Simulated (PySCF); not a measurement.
# C3H3BN2O2: the cost of one run

The runs use PySCF 2.14.0, with density-fitted response routines of our own; the level of theory stands in each step. All values are computed, except where a source is named. Atoms count from 0, in the outputs and in this text.

### 1 The molecule as given

11 atoms, charge 0, multiplicity 1; geometry from: GFN2-xTB, normal-mode sample at 1000 K. It lies 2.56 eV above the xTB minimum.

Bonds of the start (Å): N0–C1 1.28, C1–C2 1.43, C2–C3 1.48, C3–N4 1.20, C2–B5 1.67, B5–O6 1.28, B5–O7 1.41, C2–H8 1.17, O6–H9 1.03, O7–H10 1.09.

### 2 NMR shieldings: PBE0/pcSseg-1

What the job is given:

```
{"job": {"kind": "nmr", "xc": "PBE0", "basis": "pcSseg-1"}, "charge": 0, "multiplicity": 1}
N      1.222554     2.390522     0.856161
C      1.176750     1.455493    -0.011895
C      0.827703     0.161397    -0.519783
C      1.608566    -0.871923     0.198638
N      1.989602    -1.732618     0.943947
B     -0.766692    -0.275344    -0.287424
O     -1.655864    -0.201711    -1.198316
O     -0.847819    -0.192875     1.121494
H      1.212269    -0.207088    -1.566594
H     -2.618944    -0.535830    -1.029473
H     -1.624728    -0.701349     1.701626
```

Method: GIAO PBE0/pcSseg-1 NMR shielding, non-relativistic, gas phase.

Command:

```sh
$ OMP_NUM_THREADS=1 python probes_run.py task.json out
```

This one command runs all jobs of the session in turn.

**Question.** How long does this first job take on 1 thread of Intel Xeon at 2.50GHz, shared host, and how much memory does it need?

About 38 s, with a peak of 0.7 GiB.
